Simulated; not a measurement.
# KRb3: a trial structure relaxed, part 3 of 3

Where does KRb3 go from the start given, A15 type (Pm-3n, No. 223)?

DFT PBE, scalar-relativistic, plane waves, PAW. Earlier steps stand in the parts before.

## Step 4: Relaxation repeated

The input, input.yaml:

```yaml
crystal:
  lattice:
    - [8.8666946573, 0.0, 0.0]
    - [0.0, 8.8666946573, 0.0]
    - [0.0, 0.0, 8.8666946573]
  atoms:
    - { symbol: K, position: [0.0, 0.0, 0.0] }
    - { symbol: K, position: [0.5, 0.5, 0.5] }
    - { symbol: Rb, position: [0.0, 0.5, 0.25] }
    - { symbol: Rb, position: [0.0, 0.5, 0.75] }
    - { symbol: Rb, position: [0.25, 0.0, 0.5] }
    - { symbol: Rb, position: [0.75, 0.0, 0.5] }
    - { symbol: Rb, position: [0.5, 0.75, 0.0] }
    - { symbol: Rb, position: [0.5, 0.25, 0.0] }
basis:
  ecutwfc: 420
kpoints:
  mp_grid: { grid: [4, 4, 4] }
hamiltonian:
  xc: pbe
scf:
  occupations: { method: gaussian, width: 0.1 }
output:
  forces: true
  stress: true
  eigenvalues: true
relax:
  adjacent_minimum: "off"
  f_tol: 0.01
  max_steps: 80
  cell: { stress_tol: 0.05 }
```

The run is started by

```
dft run input.yaml --threads 1 --pin off --max-ram 2560MiB --backend cpu --events-out ev --progress --plain --runs-dir out
```

Standard output:

```text
Warning: RAYON_NUM_THREADS=1 ignored (pool sized by the plan → 1); use --threads N
Engine: dft, aarch64-unknown-linux-gnu
Pseudopotentials: kind: paw
Pseudopotential: K, paw, valence charge 9, recommended cutoff 420 eV (normal), K.paw
Pseudopotential: Rb, paw, valence charge 9, recommended cutoff 420 eV (normal), Rb.paw
Functional definition: PBE
  parameter kappa = 0.804
  parameter beta = 0.06672455060314922
  exchange = pbe_x(kappa = kappa, mu = beta*pi^2/3)
  correlation = pbe_c(beta = beta)
Crystal: 8 atoms, lattice volume = 697.084 Å³
Basis set: ecut = 420 eV, 13613 PW (Γ), exchange–correlation on 120×120×120 points (8 copies of the dense FFT grid, shifted against one another)
Bands: 44, of which v1, the nominal top of the filled ones, is band 36 counted from 1 (35 counted from 0)
Symmetry: 48 space group operations
Space group: Pm-3n (ITA 223), of the structure as read, at distance tolerance 8.9e-5 Å
k-points: 10 of 64
Non-local potential: K, projectors of the file, l = 0: 3, l = 1: 2, l = 2: 2
Non-local potential: Rb, projectors of the file, l = 0: 3, l = 1: 2, l = 2: 2
PAW form: soft (Blöchl's): semilocal exchange-correlation on the pseudo side does not see the compensation charge
PAW one-centre angular grid: K, 110 points (default); XC on 64 Gauss nodes
PAW one-centre angular grid: Rb, 110 points (default); XC on 64 Gauss nodes
Initial density: superposition of atomic densities (neutral atoms: chi_scale 0, normalization atom), corrected by the library's trained network
Initial wavefunctions: pseudopotential atomic-orbital guess
Functional: x = pbe(κ = 0.804, μ = 0.2195149727645171), c = pbe(β = 0.06672455060314922)
SCF iter   1: F=—  HF=-22679.612220 eV  |F-HF|=—  |Δ(HF+E_count)|=         —  Δρ=3.57e-4  dr2=3.64e-3  ethr=1.77e-3  ⟨swp⟩=12.0  Hψ=2175  notcnv=0
preconditioner: auto → Kerker (q_TF=auto, 1.869 Å⁻¹)  [metal: Δε(μ)=0.018 eV  Ē_g=1.668 eV  σ=0.100 eV  W_gap=0.10  n_scr=80 (ndim 8)  ℏωp=4.0 eV  f_vac=0.000  D(μ)=2.67/eV (n_scr^D=6)]
SCF iter   2: F=—  HF=-22679.614664 eV  |F-HF|=—  |Δ(HF+E_count)|=   2.44e-3  Δρ=2.71e-4  dr2=2.72e-3  ethr=5.05e-6  ⟨swp⟩=2.8  Hψ=1060  notcnv=0  defer=1
SCF iter   3: F=—  HF=-22679.614338 eV  |F-HF|=—  |Δ(HF+E_count)|=   3.26e-4  Δρ=1.16e-4  dr2=6.09e-4  ethr=3.78e-6  ⟨swp⟩=2.0  Hψ=473  notcnv=0  defer=1
SCF iter   4: F=—  HF=-22679.614161 eV  |F-HF|=—  |Δ(HF+E_count)|=   1.78e-4  Δρ=3.88e-5  dr2=2.90e-5  ethr=8.46e-7  ⟨swp⟩=2.0  Hψ=475  notcnv=0  defer=1
SCF iter   5: F=—  HF=-22679.613910 eV  |F-HF|=—  |Δ(HF+E_count)|=   2.50e-4  Δρ=1.66e-5  dr2=2.90e-6  ethr=4.03e-8  ⟨swp⟩=2.7  Hψ=741  notcnv=0  defer=1
SCF iter   6: F=—  HF=-22679.613913 eV  |F-HF|=—  |Δ(HF+E_count)|=   2.76e-6  Δρ=4.44e-6  dr2=3.66e-7  ethr=4.02e-9  ⟨swp⟩=2.0  Hψ=802  notcnv=0  defer=1
SCF iter   7: F=-22679.613913 eV  HF=-22679.613913 eV  |F-HF|=1.62e-9  |Δ(HF+E_count)|=   2.34e-7  Δρ=1.82e-6  dr2=7.89e-8  ethr=1.39e-10  ⟨swp⟩=16.5  Hψ=2384  notcnv=0
SCF 1 converged in 7 iterations: F = -22679.613913 eV  dr2 = 7.89e-8
relax step   1: F+E_penalty+E_count = -22679.61391344 eV  Δ(F+E_penalty+E_count) = +0.000e0 eV  max|allowed force component| = 1.287e-18 eV/Å  Δτ_max = 0.0000 Å  P = +0.009 GPa  Ω = 697.084 Å³  (7 SCF iters, dr2 threshold 1.00e-7 eV, accepted)
Initial density: handed on by an earlier stage of this run
Initial wavefunctions: pseudopotential atomic-orbital guess (no wavefunctions were taken with the density)
iter 1 solved again at ethr=6.00e-8 eV; its pass at ethr=3.10e-3 eV (dr2=4.32e-5 eV) is discarded
SCF iter   1: F=—  HF=-22679.614149 eV  |F-HF|=—  |Δ(HF+E_count)|=         —  Δρ=1.96e-6  dr2=7.68e-8  ethr=6.00e-8  ⟨swp⟩=6.3  Hψ=3758  notcnv=0
preconditioner: auto → Kerker (q_TF=auto, 1.869 Å⁻¹)  [metal: Δε(μ)=0.030 eV  Ē_g=1.667 eV  σ=0.100 eV  W_gap=0.17  n_scr=80 (ndim 8)  ℏωp=4.0 eV  f_vac=0.000  D(μ)=2.65/eV (n_scr^D=6)]
SCF iter   2: F=—  HF=-22679.613913 eV  |F-HF|=—  |Δ(HF+E_count)|=   2.36e-4  Δρ=1.31e-6  dr2=4.91e-8  ethr=1.07e-10  ⟨swp⟩=3.2  Hψ=954  notcnv=0
SCF iter   3: F=—  HF=-22679.613913 eV  |F-HF|=—  |Δ(HF+E_count)|=   3.23e-9  Δρ=7.40e-7  dr2=8.10e-9  ethr=6.82e-11  ⟨swp⟩=2.0  Hψ=477  notcnv=0
SCF iter   4: F=—  HF=-22679.613913 eV  |F-HF|=—  |Δ(HF+E_count)|=  3.31e-10  Δρ=4.10e-7  dr2=1.14e-9  ethr=1.13e-11  ⟨swp⟩=2.0  Hψ=482  notcnv=0
SCF iter   5: F=—  HF=-22679.613913 eV  |F-HF|=—  |Δ(HF+E_count)|=  1.24e-10  Δρ=7.35e-8  dr2=1.15e-10  ethr=1.58e-12  ⟨swp⟩=2.1  Hψ=521  notcnv=0
SCF iter   6: F=-22679.613913 eV  HF=-22679.613913 eV  |F-HF|=3.64e-12  |Δ(HF+E_count)|=  3.64e-11  Δρ=4.95e-8  dr2=1.24e-11  ethr=1.00e-12  ⟨swp⟩=8.5  Hψ=1654  notcnv=0
SCF 2 converged in 6 iterations: F = -22679.613913 eV  dr2 = 1.24e-11
relax step   2: F+E_penalty+E_count = -22679.61391344 eV  Δ(F+E_penalty+E_count) = -7.643e-9 eV  max|allowed force component| = 1.423e-18 eV/Å  Δτ_max = 0.0000 Å  P = +0.009 GPa  Ω = 697.084 Å³  stress off target by 8.70e-3 GPa  SCF on the basis re-selected at this cell (its energy is not comparable with the rows above)  (6 SCF iters)
basis re-selected at this cell: Δ(F+E_penalty+E_count) = -7.643e-9 eV, ΔP = -0.000 GPa vs the last step (what re-selecting the basis moved, of the pressure what is left beyond the Pulay correction that the steps carried, after the strain that the cell walked since its last selection, with what the two solves' SCF thresholds leave and, on support functions, any second-order correction that the steps lacked; it is no measure of the basis error at this ecutwfc). This SCF's stress stands 8.70e-3 GPa from its target on what of the cell is left free (relax.cell.stress_tol is 5.00e-2 GPa) and its largest allowed force component is 1.42e-18 eV/Å (relax.f_tol is 1.00e-2 eV/Å): within both
SCF converged after 6 iterations
Free energy (F): -22679.613913 eV
Harris-Foulkes:  -22679.613913 eV  (|F-HF|=3.64e-12)
Internal energy: -22679.600652 eV  (E = F + TS)
E sigma→0 (E₀):  -22679.607283 eV
Entropy (-TS):   -0.013262 eV (-1.658 meV/atom)
Fermi energy:    1.896065 eV
--- Per-component energies (eV) ---
  E_band       = -1001.809801
  E_kinetic    = 1648.749492
  E_local      = -5795.347123  (includes V_loc(G=0)·N_el)
  E_nonlocal   = 1067.466392
  E_hartree    = 1746.962906
  E_xc         = -1042.988345
  E_vxc        = -1136.952036  (∫ρ·V_xc dr)
  E_paw        = -17271.825655  (= ΣΔE_a)
  E_vpaw       = -279.652360  (= ΣTr[D̂ρ^β])
  E_aug_tail   = -0.000012  (compensation charges beyond the density's cutoff)
  E_ewald      = -3032.618307
  E_smearing   = -0.013262  (= −TS)
  E_closure    = -0.000000  (closes the sum)
  Σ components = -22679.613913   (vs F -22679.613913, Δ=0.00e0)
--- Forces (eV/Å), atoms counted from 1 ---
  atom   1  K      0.00000000    -0.00000000    -0.00000000
  atom   2  K      0.00000000    -0.00000000     0.00000000
  atom   3  Rb    -0.00000000    -0.00000000     0.00000000
  atom   4  Rb    -0.00000000     0.00000000     0.00000000
  atom   5  Rb     0.00000000     0.00000000    -0.00000000
  atom   6  Rb    -0.00000000    -0.00000000     0.00000000
  atom   7  Rb    -0.00000000     0.00000000     0.00000000
  atom   8  Rb     0.00000000    -0.00000000     0.00000000
  max |Σ_I F_I| component: 9.04e-19 eV/Å
--- Stress (GPa, compression-positive) ---
        0.008704       0.000000       0.000000
        0.000000       0.008704       0.000000
       -0.000000       0.000000       0.008704
  P = ⅓ Tr σ = 0.0087 GPa (0.087 kbar)
--- Band table (eV; the first three rows and the last of 10) ---
  k-point 0: bands = ["-30.3336", "-30.3336", "-27.0159", "-27.0147", "-27.0147", "-27.0076", "-27.0076", "-27.0076", "-13.8144", "-13.8144", "-13.8144", "-13.8143", "-13.8143", "-13.8143", "-11.2168", "-11.2168", "-11.2044", "-11.1096", "-11.1096", "-11.1096", "-11.0804", "-11.0804", "-11.0804", "-11.0799", "-11.0799", "-11.0799", "-11.0715", "-11.0715", "-11.0715", "-11.0422", "-11.0422", "-11.0422", "-0.1248", "1.7662", "1.8793", "1.8793", "2.0658", "2.0658", "2.0658", "3.2436", "3.2436", "3.2436", "3.3295", "3.3295"]
  k-point 1: bands = ["-30.3336", "-30.3336", "-27.0156", "-27.0148", "-27.0138", "-27.0087", "-27.0076", "-27.0076", "-13.8144", "-13.8144", "-13.8144", "-13.8143", "-13.8143", "-13.8143", "-11.2159", "-11.2114", "-11.1871", "-11.1089", "-11.1089", "-11.1051", "-11.0848", "-11.0844", "-11.0844", "-11.0786", "-11.0753", "-11.0753", "-11.0728", "-11.0728", "-11.0727", "-11.0676", "-11.0423", "-11.0423", "0.0225", "1.1078", "1.9097", "2.0137", "2.1447", "2.1447", "2.8251", "2.8328", "2.8328", "2.8812", "2.9902", "3.3434"]
  k-point 2: bands = ["-30.3336", "-30.3336", "-27.0151", "-27.0151", "-27.0113", "-27.0113", "-27.0076", "-27.0076", "-13.8144", "-13.8144", "-13.8144", "-13.8144", "-13.8143", "-13.8143", "-11.2134", "-11.2134", "-11.1287", "-11.1287", "-11.1082", "-11.1082", "-11.0945", "-11.0945", "-11.0854", "-11.0854", "-11.0757", "-11.0757", "-11.0755", "-11.0755", "-11.0722", "-11.0722", "-11.0423", "-11.0423", "0.4483", "0.4483", "2.1698", "2.1698", "2.2969", "2.2969", "2.5382", "2.5382", "2.5463", "2.5463", "3.4282", "3.4282"]
  k-point 9: bands = ["-30.3336", "-30.3336", "-27.0113", "-27.0113", "-27.0113", "-27.0113", "-27.0113", "-27.0113", "-13.8143", "-13.8143", "-13.8143", "-13.8143", "-13.8143", "-13.8143", "-11.1304", "-11.1304", "-11.1304", "-11.1304", "-11.1304", "-11.1304", "-11.1026", "-11.1026", "-11.0837", "-11.0837", "-11.0837", "-11.0837", "-11.0837", "-11.0837", "-11.0770", "-11.0770", "-11.0770", "-11.0770", "1.4497", "1.4497", "1.5055", "1.5055", "1.5055", "1.5055", "1.5055", "1.5055", "4.0204", "4.0204", "4.0204", "4.0204"]
--- Relaxed structure (1 steps of the walk, 1 accepted, 1 SCFs on fresh bases) ---
  F+E_penalty+E_count = -22679.61391344 eV   max|allowed force component| = 1.423e-18 eV/Å   (the final SCF, on the basis selected at the relaxed cell)
  cell:  # Å, volume = 697.0842 Å³
    - [8.8666946573, 0.0, 0.0]
    - [0.0, 8.8666946573, 0.0]
    - [0.0, 0.0, 8.8666946573]
  atoms:
    - { symbol: K, position: [0.0, 0.0, 0.0] }
    - { symbol: K, position: [0.49999999999999994, 0.49999999999999994, 0.49999999999999994] }
    - { symbol: Rb, position: [0.0, 0.49999999999999994, 0.24999999999999997] }
    - { symbol: Rb, position: [0.0, 0.49999999999999994, 0.7499999999999999] }
    - { symbol: Rb, position: [0.24999999999999997, 0.0, 0.49999999999999994] }
    - { symbol: Rb, position: [0.7499999999999999, 0.0, 0.49999999999999994] }
    - { symbol: Rb, position: [0.49999999999999994, 0.7499999999999999, 0.0] }
    - { symbol: Rb, position: [0.49999999999999994, 0.24999999999999997, 0.0] }
```

Wall time 43 s (1 thread of Arm Neoverse V1, shared host); peak memory 0.73 GiB.

Step by step:

```csv
step,energy from step 1 (eV/cell),largest force component (eV/Å),pressure (GPa),volume (Å³)
1,0.0000,0.0000,0.01,697.08
2,0.0000,0.0000,0.01,697.08
```

Step 1 is the start. Step 2 repeats the geometry before it on a plane-wave basis chosen anew for that cell, so its energy need not be comparable with the rows above.

|  | before | after | change |
| --- | --- | --- | --- |
| a (Å) | 8.867 | 8.867 | 0.0 % |
| b (Å) | 8.867 | 8.867 | 0.0 % |
| c (Å) | 8.867 | 8.867 | 0.0 % |
| volume (Å³/atom) | 87.14 | 87.14 | 0.0 % |
| shortest distance (Å) | 4.433 | 4.433 | 0.0 % |
| space group (0.01 Å) | Pm-3n | Pm-3n | same |

The run keeps the 48 symmetry operations of the start, so it could not have lowered the symmetry.

## Step 5: Results

This closing draws on all 3 parts. Changes of volume or cell count from the first structure of part 1.

Formation energies count from the elements, computed with the same settings in runs not shown here.

| quantity | value |
| --- | --- |
| cell | a = 8.867 Å, b = 8.867 Å, c = 8.867 Å, α = 90.00°, β = 90.00°, γ = 90.00° |
| space group | Pm-3n (No. 223) |
| volume | 87.14 Å³/atom |
| gap on the mesh | none (metal) |
| formation energy from the elements | +0.007 eV/atom |

What this shows: The space group stayed Pm-3n, and from the first guess the volume went from 64.99 to 87.14 Å³/atom. Its formation energy is near zero.
